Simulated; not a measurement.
# Fe3S: one candidate structure

Where does Fe3S go from the start given, BiF3 (D0_3) type (Fm-3m, No. 225)?

Program: an electronic-structure code. Level of theory: DFT PBE, scalar-relativistic, plane waves, PAW. These are calculated values, not measurements.

1 further run of the same task is left out (it didn't finish).

## 1. Starting point

It takes space group Fm-3m (No. 225, cubic). The conventional cell has a = 5.838 Å, b = 5.838 Å, c = 5.838 Å, α = 90.00°, β = 90.00°, γ = 90.00°. Fe (site symmetry m-3m) has 8 Fe at 2.53 Å as nearest neighbours. Around Fe (site symmetry -43m) lie 4 Fe at 2.53 Å and 4 S at 2.53 Å. S (site symmetry m-3m) has 8 Fe at 2.53 Å as nearest neighbours.

As a file:

```
CELL_PARAMETERS angstrom
0.00000 2.91890 2.91890
2.91890 0.00000 2.91890
2.91890 2.91890 0.00000
ATOMIC_POSITIONS crystal
Fe 0.50000 0.50000 0.50000
Fe 0.25000 0.25000 0.25000
Fe 0.75000 0.75000 0.75000
S 0.00000 0.00000 0.00000
```

This is candidate A: BiF3 (D0_3) type (Fm-3m, No. 225).

## 2. Probe: one point at the start (candidate A)

input.yaml reads:

```yaml
crystal:
  lattice:
    - [0.0, 2.9189034529, 2.9189034529]
    - [2.9189034529, 0.0, 2.9189034529]
    - [2.9189034529, 2.9189034529, 0.0]
  atoms:
    - { symbol: Fe, position: [0.5, 0.5, 0.5], spin: 4.0 }
    - { symbol: Fe, position: [0.25, 0.25, 0.25], spin: 4.0 }
    - { symbol: Fe, position: [0.75, 0.75, 0.75], spin: 4.0 }
    - { symbol: S, position: [0.0, 0.0, 0.0] }
basis:
  ecutwfc: 420
kpoints:
  mp_grid: { grid: [6, 6, 6] }
hamiltonian:
  xc: pbe
scf:
  occupations: { method: gaussian, width: 0.1 }
  lower_state_search: "off"
output:
  forces: true
  stress: true
  eigenvalues: true
  populations: true
magnetization:
  spin_polarized: true
```

Run with:

```console
$ dft run input.yaml --threads 1 --pin off --max-ram 2560MiB --backend cpu --events-out ev --progress --plain --runs-dir out
```

The program printed, shortened:

```text
Warning: RAYON_NUM_THREADS=1 ignored (pool sized by the plan → 1); use --threads N
[...]
Pseudopotentials: kind: paw
Pseudopotential: Fe, paw, valence charge 16, recommended cutoff 420 eV (normal), Fe.paw
Pseudopotential: S, paw, valence charge 6, recommended cutoff 420 eV (normal), S.paw
Functional definition: PBE
[...]
Crystal: 4 atoms, lattice volume = 49.738 Å³
Basis set: ecut = 420 eV, 941 PW (Γ), exchange–correlation on 60×60×60 points (8 copies of the dense FFT grid, shifted against one another)
Bands: 40, of which v1, the nominal top of the filled ones, is band 27 counted from 1 (26 counted from 0)
Symmetry: 48 space group operations
Space group: Fm-3m (ITA 225), of the structure as read, at distance tolerance 3.7e-5 Å
Magnetic group: BNS 225.116 (UNI 1618), of the structure as read, at distance tolerance 3.7e-5 Å
k-points: 16 of 216
[...]
Starting moments: Σ|m| = 12 μB on 3 of 4 sites
[...]
SCF iter   1: F=—  HF=-14343.777924 eV  |F-HF|=—  |Δ(HF+E_count)|=         —  Δρ=1.64e-1 (↑5.74e-2 ↓1.64e-1)  dr2=1.34e1  dr2_m=4.53e0  M=7.591 μB ∫|m|=7.796 μB  β_m=0.30  ethr=3.10e-3  ⟨swp⟩=5.9  Hψ=4692  notcnv=0
[...]
spin=Collinear: Kerker preconditioning applied to the charge; magnetization (m = ρ↑ − ρ↓) channel mixes plain (no charge-response kernel on spin).
[...]
spin-set hold released at iteration 2 (the charge has settled, or the pull on large starting moments outlasts its swing): the magnetisation degrees of freedom join the quasi-Newton model from the next iteration; the mixer history was flushed
[...]
SCF iter  13: F=-14342.468406 eV  HF=-14342.468406 eV  |F-HF|=2.09e-8  |Δ(HF+E_count)|=   1.67e-9  Δρ=5.27e-6 (↑2.15e-6 ↓5.27e-6)  dr2=2.39e-8  dr2_m=1.96e-9  M=7.115 μB ∫|m|=7.393 μB  ethr=1.85e-10  ⟨swp⟩=9.6  Hψ=5060  notcnv=0
[...]
SCF converged after 13 iterations
Magnetization: 7.1154 μB (30.5577 up, 23.4423 down)
Absolute magnetization: 7.3935 μB (∫|ρ↑−ρ↓|, with the PAW one-centre terms)
Spin contamination: 0.1439 ħ² per cell (⟨S²⟩ above its minimum at these occupations)
Per-site moments (μB) at R_I (Å): [(2.689217339367314, 1.0427358733297747), (2.216853251732992, 1.042735873329775), (2.2168532517329904, 1.0427358733297747), (0.057879748328265736, 1.042735873329775)]
Free energy (F): -14342.468406 eV
[...]
E sigma→0 (E₀):  -14342.461335 eV
Entropy (-TS):   -0.014142 eV (-3.536 meV/atom)
Fermi energy:    16.485297 eV
[...]
--- Forces (eV/Å), atoms counted from 1 ---
  atom   1  Fe     0.00000000    -0.00000000    -0.00000000
  atom   2  Fe     0.00000000    -0.00000000     0.00000000
  atom   3  Fe    -0.00000000    -0.00000000     0.00000000
  atom   4  S     -0.00000000     0.00000000    -0.00000000
[...]
--- Stress (GPa, compression-positive) ---
       -9.008374       0.000000      -0.000000
       -0.000000      -9.008374      -0.000000
        0.000000      -0.000000      -9.008374
  P = ⅓ Tr σ = -9.0084 GPa (-90.084 kbar)
--- Band table (eV; the first three rows and the last of 32) ---
[...]
--- Löwdin populations: 4 sites ---
  site symbol       q [e]    m [muB]
     0     Fe     15.6245     2.7218
     1     Fe     15.6953     2.2177
     2     Fe     15.6953     2.2177
     3      S      6.2700     0.1389
  spilling = 0.013240 (of n_electrons = 54.000000)
```

Run time: 4.3 s. Hardware: 1 thread of Arm Neoverse V2, shared host; peak memory 0.33 GiB.

Site by site:

| atom | moment in the atom's sphere (μB) | Löwdin electrons |
| --- | --- | --- |
| Fe1 | 2.69 | 15.62 |
| Fe2 | 2.22 | 15.70 |
| Fe3 | 2.22 | 15.70 |
| S4 | 0.06 | 6.27 |

The Löwdin counts miss 0.71 of the 54 electrons, which the atomic orbitals do not span, so they are no charges.

From the probe: pressure -9.0 GPa, largest force 0.00 eV/Å, gap on this mesh none (metal). With stress or forces this large, a rough relaxation on a coarse mesh goes ahead of the careful one.

## 3. Rough relaxation on the coarse mesh (candidate A)

input.yaml: that of step 2 with these lines changed.

```diff
@@ -6,5 +6,5 @@
   atoms:
-    - { symbol: Fe, position: [0.5, 0.5, 0.5], spin: 4.0 }
-    - { symbol: Fe, position: [0.25, 0.25, 0.25], spin: 4.0 }
-    - { symbol: Fe, position: [0.75, 0.75, 0.75], spin: 4.0 }
+    - { symbol: Fe, position: [0.5, 0.5, 0.5], spin: 2.96 }
+    - { symbol: Fe, position: [0.25, 0.25, 0.25], spin: 2.44 }
+    - { symbol: Fe, position: [0.75, 0.75, 0.75], spin: 2.44 }
     - { symbol: S, position: [0.0, 0.0, 0.0] }
@@ -26 +26,6 @@
   spin_polarized: true
+relax:
+  adjacent_minimum: "off"
+  f_tol: 0.04
+  max_steps: 70
+  cell: { stress_tol: 0.4 }
```

Run with:

```console
$ dft run input.yaml --threads 1 --pin off --max-ram 2560MiB --backend cpu --events-out ev --progress --plain --runs-dir out
```

The program printed:

```text
Warning: RAYON_NUM_THREADS=1 ignored (pool sized by the plan → 1); use --threads N
Engine: dft, aarch64-unknown-linux-gnu
[... 4 set-up lines as earlier in the session ...]
  parameter kappa = 0.804
  parameter beta = 0.06672455060314922
  exchange = pbe_x(kappa = kappa, mu = beta*pi^2/3)
  correlation = pbe_c(beta = beta)
Crystal: 4 atoms, lattice volume = 49.738 Å³
Basis set: ecut = 420 eV, 941 PW (Γ), exchange–correlation on 60×60×60 points (8 copies of the dense FFT grid, shifted against one another)
Bands: 38, of which v1, the nominal top of the filled ones, is band 27 counted from 1 (26 counted from 0)
[... 2 set-up lines as earlier in the session ...]
Magnetic group: BNS 225.116 (UNI 1618), of the structure as read, at distance tolerance 3.7e-5 Å
k-points: 16 of 216
Non-local potential: Fe, projectors of the file, l = 0: 3, l = 1: 2, l = 2: 3, l = 3: 1
Non-local potential: S, projectors of the file, l = 0: 2, l = 1: 2, l = 2: 2
PAW form: soft (Blöchl's): semilocal exchange-correlation on the pseudo side does not see the compensation charge
PAW one-centre angular grid: Fe, 590 points (default); XC on 64 Gauss nodes
PAW one-centre angular grid: S, 110 points (default); XC on 64 Gauss nodes
Initial density: superposition of atomic densities (chi_scale 0.1, normalization cell, long waves kept (reshape's long-wave potential 0.00 eV rms))
Starting moments: Σ|m| = 7.84 μB on 3 of 4 sites
Initial wavefunctions: pseudopotential atomic-orbital guess
Functional: x = pbe(κ = 0.804, μ = 0.2195149727645171), c = pbe(β = 0.06672455060314922)
SCF iter   1: F=—  HF=-14344.909947 eV  |F-HF|=—  |Δ(HF+E_count)|=         —  Δρ=9.32e-2 (↑6.98e-2 ↓9.32e-2)  dr2=1.63e1  dr2_m=2.43e-1  M=6.595 μB ∫|m|=6.656 μB  β_m=0.30  ethr=3.10e-3  ⟨swp⟩=4.8  Hψ=4160  notcnv=0  defer=1
preconditioner: auto → Kerker (q_TF=auto, 2.766 Å⁻¹)  [metal: Δε(μ)=0.023 eV  Ē_g=8.040 eV  σ=0.100 eV  W_gap=0.13  n_scr=14 (ndim 8)  ℏωp=28.8 eV  f_vac=0.000  D(μ)=5.17/eV (n_scr^D=64)]
spin=Collinear: Kerker preconditioning applied to the charge; magnetization (m = ρ↑ − ρ↓) channel mixes plain (no charge-response kernel on spin).
SCF iter   2: F=—  HF=-14342.662130 eV  |F-HF|=—  |Δ(HF+E_count)|=    2.25e0  Δρ=3.02e-2 (↑2.68e-2 ↓3.02e-2)  dr2=2.15e0  dr2_m=1.04e-1  M=6.839 μB ∫|m|=6.926 μB  β_m=0.30  ethr=3.10e-3  ⟨swp⟩=3.9  Hψ=2748  notcnv=0  defer=86
SCF iter   3: F=—  HF=-14342.438042 eV  |F-HF|=—  |Δ(HF+E_count)|=   2.24e-1  Δρ=2.57e-2 (↑1.73e-2 ↓2.57e-2)  dr2=7.82e-1  dr2_m=7.49e-2  M=6.955 μB ∫|m|=7.063 μB  β_m=0.30  ethr=3.10e-3  ⟨swp⟩=2.0  Hψ=1721  notcnv=0  defer=85
SCF iter   4: F=—  HF=-14342.438159 eV  |F-HF|=—  |Δ(HF+E_count)|=   1.17e-4  Δρ=4.23e-2 (↑1.71e-2 ↓4.23e-2)  dr2=1.66e0  dr2_m=1.10e-1  M=7.005 μB ∫|m|=7.149 μB  β_m=0.30  ethr=1.45e-3  ⟨swp⟩=2.6  Hψ=1843  notcnv=0  defer=85
SCF iter   5: F=—  HF=-14342.400708 eV  |F-HF|=—  |Δ(HF+E_count)|=   3.75e-2  Δρ=1.28e-2 (↑9.22e-3 ↓1.28e-2)  dr2=3.00e-2  dr2_m=4.59e-2  M=7.090 μB ∫|m|=7.251 μB  β_m=1.00  ethr=1.45e-3  ⟨swp⟩=2.1  Hψ=1732  notcnv=0  defer=81
SCF iter   6: F=—  HF=-14342.432868 eV  |F-HF|=—  |Δ(HF+E_count)|=   3.22e-2  Δρ=6.89e-3 (↑2.30e-3 ↓6.89e-3)  dr2=2.16e-2  dr2_m=6.45e-3  M=7.090 μB ∫|m|=7.323 μB  β_m=0.30  ethr=5.55e-5  ⟨swp⟩=2.0  Hψ=2238  notcnv=0  defer=81
SCF iter   7: F=—  HF=-14342.448656 eV  |F-HF|=—  |Δ(HF+E_count)|=   1.58e-2  Δρ=2.90e-3 (↑2.81e-3 ↓2.90e-3)  dr2=1.12e-3  dr2_m=3.28e-3  M=7.092 μB ∫|m|=7.335 μB  β_m=1.00  ethr=4.00e-5  ⟨swp⟩=1.5  Hψ=1189  notcnv=0  defer=81
SCF iter   8: F=—  HF=-14342.455432 eV  |F-HF|=—  |Δ(HF+E_count)|=   6.78e-3  Δρ=1.08e-3 (↑1.08e-3 ↓7.73e-4)  dr2=5.80e-4  dr2_m=2.40e-4  M=7.095 μB ∫|m|=7.356 μB  β_m=1.00  ethr=2.07e-6  ⟨swp⟩=2.0  Hψ=1820  notcnv=0  defer=81
SCF iter   9: F=—  HF=-14342.461071 eV  |F-HF|=—  |Δ(HF+E_count)|=   5.64e-3  Δρ=6.45e-4 (↑6.45e-4 ↓3.49e-4)  dr2=1.21e-4  dr2_m=7.63e-5  M=7.099 μB ∫|m|=7.366 μB  β_m=0.30  ethr=1.07e-6  ⟨swp⟩=2.0  Hψ=1970  notcnv=0  defer=81
Mixer restart at iter 9: flushing history
spin-set hold released at iteration 9 (site moments contracting): the magnetisation degrees of freedom join the quasi-Newton model from the next iteration; the mixer history was flushed
SCF iter  10: F=—  HF=-14342.464635 eV  |F-HF|=—  |Δ(HF+E_count)|=   3.56e-3  Δρ=6.54e-4 (↑6.54e-4 ↓3.21e-4)  dr2=8.61e-5  dr2_m=9.12e-5  M=7.102 μB ∫|m|=7.371 μB  β_m=0.65  ethr=2.24e-7  ⟨swp⟩=2.0  Hψ=1954  notcnv=0  defer=81
SCF iter  11: F=—  HF=-14342.468600 eV  |F-HF|=—  |Δ(HF+E_count)|=   3.97e-3  Δρ=1.97e-3 (↑7.57e-4 ↓1.97e-3)  dr2=3.36e-3  dr2_m=2.13e-4  M=7.113 μB ∫|m|=7.389 μB  β_m=0.48  ethr=1.59e-7  ⟨swp⟩=2.7  Hψ=2047  notcnv=0  defer=81
SCF iter  12: F=—  HF=-14342.468389 eV  |F-HF|=—  |Δ(HF+E_count)|=   2.11e-4  Δρ=5.29e-4 (↑3.10e-4 ↓5.29e-4)  dr2=1.21e-4  dr2_m=6.12e-5  M=7.112 μB ∫|m|=7.388 μB  β_m=0.68  ethr=1.59e-7  ⟨swp⟩=2.0  Hψ=2082  notcnv=0  defer=80
SCF iter  13: F=—  HF=-14342.468411 eV  |F-HF|=—  |Δ(HF+E_count)|=   2.25e-5  Δρ=2.57e-4 (↑2.57e-4 ↓7.63e-5)  dr2=2.38e-5  dr2_m=7.60e-6  M=7.114 μB ∫|m|=7.391 μB  β_m=0.60  ethr=1.59e-7  ⟨swp⟩=1.8  Hψ=1430  notcnv=0  defer=80
SCF iter  14: F=—  HF=-14342.468407 eV  |F-HF|=—  |Δ(HF+E_count)|=   4.62e-6  Δρ=1.07e-4 (↑2.23e-5 ↓1.07e-4)  dr2=4.99e-6  dr2_m=1.35e-6  M=7.114 μB ∫|m|=7.392 μB  β_m=0.59  ethr=4.41e-8  ⟨swp⟩=2.1  Hψ=1671  notcnv=0  defer=80
SCF iter  15: F=—  HF=-14342.468406 eV  |F-HF|=—  |Δ(HF+E_count)|=   1.73e-7  Δρ=6.95e-5 (↑2.22e-5 ↓6.95e-5)  dr2=1.94e-6  dr2_m=7.83e-7  M=7.115 μB ∫|m|=7.393 μB  β_m=0.80  ethr=9.25e-9  ⟨swp⟩=1.8  Hψ=1377  notcnv=0  defer=80
SCF iter  16: F=—  HF=-14342.468406 eV  |F-HF|=—  |Δ(HF+E_count)|=   1.25e-7  Δρ=2.05e-5 (↑4.51e-6 ↓2.05e-5)  dr2=2.89e-7  dr2_m=4.22e-8  M=7.115 μB ∫|m|=7.393 μB  β_m=0.85  ethr=3.59e-9  ⟨swp⟩=1.6  Hψ=1239  notcnv=0  defer=80
SCF iter  17: F=-14342.468406 eV  HF=-14342.468406 eV  |F-HF|=2.55e-8  |Δ(HF+E_count)|=   7.71e-9  Δρ=5.25e-6 (↑3.92e-6 ↓5.25e-6)  dr2=2.95e-8  dr2_m=1.70e-9  M=7.115 μB ∫|m|=7.393 μB  ethr=1.85e-10  ⟨swp⟩=8.9  Hψ=4367  notcnv=0
SCF 1 converged in 17 iterations: F = -14342.468406 eV  dr2 = 2.95e-8
relax step   1: F+E_penalty+E_count = -14342.46840645 eV  Δ(F+E_penalty+E_count) = +0.000e0 eV  max|allowed force component| = 3.701e-17 eV/Å  Δτ_max = 0.0000 Å  P = -9.009 GPa  Ω = 49.738 Å³  (17 SCF iters, dr2 threshold 1.00e-7 eV, accepted)
[... 17 lines left out ...]
relax step   2: F+E_penalty+E_count = -14342.55353235 eV  Δ(F+E_penalty+E_count) = -8.513e-2 eV  max|allowed force component| = 9.021e-17 eV/Å  Δτ_max = 0.0000 Å  P = -4.758 GPa  Ω = 47.794 Å³  energy of the carried Pulay correction = +8.341e-4 eV  (8 SCF iters, dr2 threshold 4.00e-7 eV, accepted)
[... 19 lines left out ...]
relax step   3: F+E_penalty+E_count = -14342.58913840 eV  Δ(F+E_penalty+E_count) = -3.561e-2 eV  max|allowed force component| = 1.874e-16 eV/Å  Δτ_max = 0.0000 Å  P = -1.099 GPa  Ω = 45.792 Å³  energy of the carried Pulay correction = +1.729e-3 eV  (11 SCF iters, dr2 threshold 4.00e-7 eV, accepted)
[... 14 lines left out ...]
relax step   4: F+E_penalty+E_count = -14342.59022187 eV  Δ(F+E_penalty+E_count) = -1.083e-3 eV  max|allowed force component| = 1.480e-16 eV/Å  Δτ_max = 0.0000 Å  P = +0.871 GPa  Ω = 45.028 Å³  energy of the carried Pulay correction = +2.080e-3 eV  (9 SCF iters, dr2 threshold 4.00e-7 eV, accepted)
[... 13 lines left out ...]
relax step   5: F+E_penalty+E_count = -14342.59091590 eV  Δ(F+E_penalty+E_count) = -6.940e-4 eV  max|allowed force component| = 1.434e-16 eV/Å  Δτ_max = 0.0000 Å  P = -0.047 GPa  Ω = 45.363 Å³  energy of the carried Pulay correction = +1.926e-3 eV  (8 SCF iters, dr2 threshold 4.00e-7 eV, accepted)
[... 15 lines left out ...]
relax step   6: F+E_penalty+E_count = -14342.58875503 eV  Δ(F+E_penalty+E_count) = +2.161e-3 eV  max|allowed force component| = 1.064e-16 eV/Å  Δτ_max = 0.0000 Å  P = -0.017 GPa  Ω = 45.363 Å³  stress off target by 1.67e-2 GPa  SCF on the basis re-selected at this cell (its energy is not comparable with the rows above)  (9 SCF iters)
basis re-selected at this cell: Δ(F+E_penalty+E_count) = +2.161e-3 eV, ΔP = +0.030 GPa vs the last step (what re-selecting the basis moved, of the pressure what is left beyond the Pulay correction that the steps carried, after the strain that the cell walked since its last selection, with what the two solves' SCF thresholds leave and, on support functions, any second-order correction that the steps lacked; it is no measure of the basis error at this ecutwfc). The dense FFT grid was sized anew with the basis: this SCF ran on 27×27×27 points, the steps before it on 30×30×30, so part of this shift can come from that change (see relax.cell in the input reference). This SCF's stress stands 1.67e-2 GPa from its target on what of the cell is left free (relax.cell.stress_tol is 4.00e-1 GPa) and its largest allowed force component is 1.06e-16 eV/Å (relax.f_tol is 4.00e-2 eV/Å): within both
SCF converged after 9 iterations
Magnetization: 6.1542 μB (30.0771 up, 23.9229 down)
Absolute magnetization: 6.3479 μB (∫|ρ↑−ρ↓|, with the PAW one-centre terms)
Spin contamination: 0.0945 ħ² per cell (⟨S²⟩ above its minimum at these occupations)
Per-site moments (μB) at R_I (Å): [(2.586648511194174, 1.011215603108079), (1.7682691614709922, 1.011215603108079), (1.768269161470991, 1.011215603108079), (0.04222663897507568, 1.011215603108079)]
Free energy (F): -14342.588755 eV
Harris-Foulkes:  -14342.588755 eV  (|F-HF|=1.64e-11)
Internal energy: -14342.567774 eV  (E = F + TS)
E sigma→0 (E₀):  -14342.578265 eV
Entropy (-TS):   -0.020981 eV (-5.245 meV/atom)
Fermi energy:    18.514538 eV
--- Per-component energies (eV) ---
  E_band       = -594.505039
  E_kinetic    = 1167.864275
  E_local      = -6893.121276  (includes V_loc(G=0)·N_el)
  E_nonlocal   = 691.544875
  E_hartree    = 2947.438079
  E_xc         = -451.691728
  E_vxc        = -544.388682  (∫ρ·V_xc dr)
  E_paw        = -4705.011800  (= ΣΔE_a)
  E_vpaw       = -911.283638  (= ΣTr[D̂ρ^β])
  E_aug_tail   = 0.002852  (compensation charges beyond the density's cutoff)
  E_ewald      = -7099.593052
  E_smearing   = -0.020981  (= −TS)
  E_closure    = -0.000000  (closes the sum)
  Σ components = -14342.588755   (vs F -14342.588755, Δ=0.00e0)
--- Forces (eV/Å), atoms counted from 1 ---
  atom   1  Fe    -0.00000000     0.00000000     0.00000000
  atom   2  Fe    -0.00000000    -0.00000000     0.00000000
  atom   3  Fe     0.00000000     0.00000000    -0.00000000
  atom   4  S      0.00000000     0.00000000     0.00000000
  max |Σ_I F_I| component: 9.25e-17 eV/Å
--- Stress (GPa, compression-positive) ---
       -0.016691       0.000000       0.000000
        0.000000      -0.016691       0.000000
        0.000000       0.000000      -0.016691
  P = ⅓ Tr σ = -0.0167 GPa (-0.167 kbar)
--- Band table (eV; the first three rows and the last of 32) ---
  k-point 0 ↑: bands = ["-70.2770", "-69.2697", "-69.2552", "-36.3551", "-36.3551", "-36.3551", "-35.3863", "-35.3863", "-35.3863", "-35.3184", "-35.3184", "-35.3184", "2.3415", "12.0858", "12.0858", "12.0858", "13.6120", "13.6120", "15.0190", "15.0190", "15.0190", "15.8179", "16.9019", "16.9019", "17.4548", "17.4548", "17.4548", "17.6950", "17.6950", "18.9518", "18.9518", "18.9518", "23.1580", "23.1580", "23.1580", "26.9275", "26.9275", "26.9275"]
[... 3 lines left out ...]
--- Relaxed structure (5 steps of the walk, 5 accepted, 1 SCFs on fresh bases) ---
  F+E_penalty+E_count = -14342.58875503 eV   max|allowed force component| = 1.064e-16 eV/Å   (the final SCF, on the basis selected at the relaxed cell)
  cell:  # Å, volume = 45.3626 Å³
    - [-9.09902075828508e-34, 2.830669578973087, 2.830669578973087]
    - [2.830669578973087, -7.443024931322438e-34, 2.830669578973087]
    - [2.830669578973087, 2.830669578973087, 2.547686016447792e-35]
  atoms:
    - { symbol: Fe, position: [0.5000000000000001, 0.5000000000000001, 0.5000000000000001] }
    - { symbol: Fe, position: [0.25000000000000006, 0.25000000000000006, 0.25000000000000006] }
    - { symbol: Fe, position: [0.75, 0.75, 0.75] }
    - { symbol: S, position: [8.505399746847083e-36, -1.6383633653775123e-34, -1.6332085776521505e-34] }
--- Löwdin populations: 4 sites ---
  site symbol       q [e]    m [muB]
     0     Fe     15.6108     2.6345
     1     Fe     15.7630     1.7808
     2     Fe     15.7630     1.7808
     3      S      6.1272     0.1079
  spilling = 0.013631 (of n_electrons = 54.000000)
```

Wall time 20 s (1 thread of Arm Neoverse V2, shared host); peak memory 0.35 GiB.

The steps of the relaxation:

```
step  energy from step 1 (eV/cell)  largest force component (eV/Å)  pressure (GPa)  volume (Å³)
   1                        0.0000                          0.0000           -9.01        49.74
   2                       -0.0851                          0.0000           -4.76        47.79
   3                       -0.1207                          0.0000           -1.10        45.79
   4                       -0.1218                          0.0000            0.87        45.03
   5                       -0.1225                          0.0000           -0.05        45.36
   6                       -0.1203                          0.0000           -0.02        45.36
```

Step 1 is the start. Step 6 repeats the geometry before it on a plane-wave basis chosen anew for that cell, so its energy need not be comparable with the rows above.

Lengths and angles in the start's conventional setting:

|  | before | after | change |
| --- | --- | --- | --- |
| a (Å) | 5.838 | 5.661 | -3.0 % |
| b (Å) | 5.838 | 5.661 | -3.0 % |
| c (Å) | 5.838 | 5.661 | -3.0 % |
| volume (Å³/atom) | 12.43 | 11.34 | -8.8 % |
| shortest distance (Å) | 2.528 | 2.451 | -3.0 % |
| space group (0.01 Å) | Fm-3m | Fm-3m | same |

Forces and stress were held to the start's 48 operations: a distortion of lower symmetry was not tested.

Per atom:

```
atom  moment in the atom's sphere (μB)  Löwdin electrons
 Fe1                              2.59             15.61
 Fe2                              1.77             15.76
 Fe3                              1.77             15.76
  S4                              0.04              6.13
```

The Löwdin counts miss 0.74 of the 54 electrons, which the atomic orbitals do not span, so they are no charges.

[end of part 1 of 2]
